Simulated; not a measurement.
# Ta2B2O: what a guessed cell relaxes into

Aim: relax a trial structure of Ta2B2O and see where it ends.

Program: an electronic-structure code. Level of theory: DFT PBE, scalar-relativistic, plane waves, PAW. These are calculated values, not measurements.

### Step 1. The structure to begin with

It takes space group P-3m1 (No. 164, trigonal). Conventional cell: a = 4.137 Å, b = 4.137 Å, c = 3.842 Å, α = 90.00°, β = 90.00°, γ = 120.00°. Ta (site symmetry 3m) has 6 B at 2.43 to 2.75 Å and 3 O at 2.60 Å as nearest neighbours. Around B (site symmetry 3m) lie 1 B at 0.93 Å. O (site symmetry -3m) is surrounded by 2 B at 1.46 Å.

Structure file:

```cif
data_structure
_symmetry_space_group_name_H-M 'P 1'
_symmetry_Int_Tables_number 1
_cell_length_a 4.1367
_cell_length_b 4.1367
_cell_length_c 3.8423
_cell_angle_alpha 90.000
_cell_angle_beta 90.000
_cell_angle_gamma 120.000
_cell_volume 56.94
loop_
_atom_site_label
_atom_site_type_symbol
_atom_site_fract_x
_atom_site_fract_y
_atom_site_fract_z
_atom_site_occupancy
Ta1 Ta 0.33333 0.66667 0.26830 1
Ta2 Ta 0.66667 0.33333 0.73170 1
B1 B 0.00000 0.00000 0.37950 1
B2 B 0.00000 0.00000 0.62050 1
O1 O 0.00000 0.00000 0.00000 1
```

Recipe of the guess: species swapped into a database cell of Cs2PtC2 (P-3m1, No. 164), with Ta on the Cs sites, O on the Pt sites and B on the C sites. The dimensions are guesses.

### Step 2. A first look at the guess

Input file input.yaml:

```yaml
crystal:
  lattice:
    - [4.13671423, 0.0, 0.0]
    - [-2.06835712, 3.58249961, 0.0]
    - [0.0, 0.0, 3.84230023]
  atoms:
    - { symbol: Ta, position: [0.33333333, 0.66666667, 0.2683] }
    - { symbol: Ta, position: [0.66666667, 0.33333333, 0.7317] }
    - { symbol: B, position: [0.0, 0.0, 0.3795] }
    - { symbol: B, position: [0.0, 0.0, 0.6205] }
    - { symbol: O, position: [0.0, 0.0, 0.0] }
basis:
  ecutwfc: 420
kpoints:
  mp_grid: { grid: [6, 6, 4] }
hamiltonian:
  xc: pbe
scf:
  occupations: { method: gaussian, width: 0.1 }
  lower_state_search: "off"
output:
  forces: true
  stress: true
  eigenvalues: true
```

The run is started by

```bash
> dft run input.yaml --threads 1 --pin off --max-ram 2560MiB --backend cpu --events-out ev --progress --plain --runs-dir out
```

The log of the run, shortened:

```text
Warning: RAYON_NUM_THREADS=1 ignored (pool sized by the plan → 1); use --threads N
[...]
Pseudopotentials: kind: paw
Pseudopotential: Ta, paw, valence charge 13, recommended cutoff 420 eV (normal), Ta.paw
Pseudopotential: B, paw, valence charge 3, recommended cutoff 420 eV (normal), B.paw
Pseudopotential: O, paw, valence charge 6, recommended cutoff 420 eV (normal), O.paw
Functional definition: PBE
[...]
Crystal: 5 atoms, lattice volume = 56.942 Å³
Basis set: ecut = 420 eV, 1141 PW (Γ), exchange–correlation on 60×60×54 points (8 copies of the dense FFT grid, shifted against one another)
Bands: 24, of which v1, the nominal top of the filled ones, is band 19 counted from 1 (18 counted from 0)
Symmetry: 12 space group operations
[...]
SCF converged after 7 iterations
Free energy (F): -20723.279616 eV
[...]
E sigma→0 (E₀):  -20723.268697 eV
Entropy (-TS):   -0.021839 eV (-4.368 meV/atom)
Fermi energy:    16.317913 eV
[...]
--- Forces (eV/Å), atoms counted from 1 ---
  atom   1  Ta     0.00000000     0.00000000     3.11229817
  atom   2  Ta    -0.00000000    -0.00000000    -3.11229817
  atom   3  B     -0.00000000    -0.00000000   -76.65073310
  atom   4  B      0.00000000     0.00000000    76.65073310
  atom   5  O      0.00000000    -0.00000000     0.00000000
[...]
--- Stress (GPa, compression-positive) ---
        9.629034      -0.000000       0.000000
       -0.000000       9.629034       0.000000
        0.000000       0.000000     168.936457
  P = ⅓ Tr σ = 62.7315 GPa (627.315 kbar)
--- Band table (eV; the first three rows and the last of 24) ---
[... band rows left out ...]
[...]
```

Wall time 1.8 s (1 thread of Arm Neoverse V2, shared host); peak memory 0.32 GiB.

Read-out: pressure 62.7 GPa, largest force 76.65 eV/Å, gap on this mesh none (metal). A cheap, loose relaxation comes first.

### Step 3. Spin check on a coarse mesh

Changes to input.yaml since step 2:

```diff
@@ -6,4 +6,4 @@
   atoms:
-    - { symbol: Ta, position: [0.33333333, 0.66666667, 0.2683] }
-    - { symbol: Ta, position: [0.66666667, 0.33333333, 0.7317] }
+    - { symbol: Ta, position: [0.33333333, 0.66666667, 0.2683], spin: 1.0 }
+    - { symbol: Ta, position: [0.66666667, 0.33333333, 0.7317], spin: 1.0 }
     - { symbol: B, position: [0.0, 0.0, 0.3795] }
@@ -24 +24,4 @@
   eigenvalues: true
+  populations: true
+magnetization:
+  spin_polarized: true
```

The run is started by

```bash
> dft run input.yaml --threads 1 --pin off --max-ram 2560MiB --backend cpu --events-out ev --progress --plain --runs-dir out
```

The log of the run, shortened:

```text
[...]
SCF converged after 17 iterations
Magnetization: -0.0000 μB (19.0000 up, 19.0000 down)
Absolute magnetization: 0.0000 μB (∫|ρ↑−ρ↓|, with the PAW one-centre terms)
Spin contamination: 0.0000 ħ² per cell (⟨S²⟩ above its minimum at these occupations)
[...]
       -0.000000       9.629054       0.000000
        0.000000       0.000000     168.937235
  P = ⅓ Tr σ = 62.7318 GPa (627.318 kbar)
--- Band table (eV; the first three rows and the last of 48) ---
[... band rows left out ...]
[...]
--- Löwdin populations: 5 sites ---
  site symbol       q [e]    m [muB]
     0     Ta     12.4947    -0.0000
     1     Ta     12.4947    -0.0000
     2      B      3.2411     0.0000
     3      B      3.2411     0.0000
     4      O      6.2904    -0.0000
  spilling = 0.006263 (of n_electrons = 38.000000)
```

It took 7.9 s on 1 thread of Arm Neoverse V2, shared host; peak memory 0.35 GiB.

By site:

```
atom  Löwdin electrons
 Ta1             12.49
 Ta2             12.49
  B3              3.24
  B4              3.24
  O5              6.29
```

The Löwdin counts miss 0.24 of the 38 electrons, which the atomic orbitals do not span, so they are no charges.

The same cell is solved with trial moments on Ta. The largest site moment that stays is 0.00 μB and the cell's total 0.00 μB. The workflow keeps spin only above 0.25 μB on a site, so the next run goes without spin.

(Continued in part 2 of 3.)
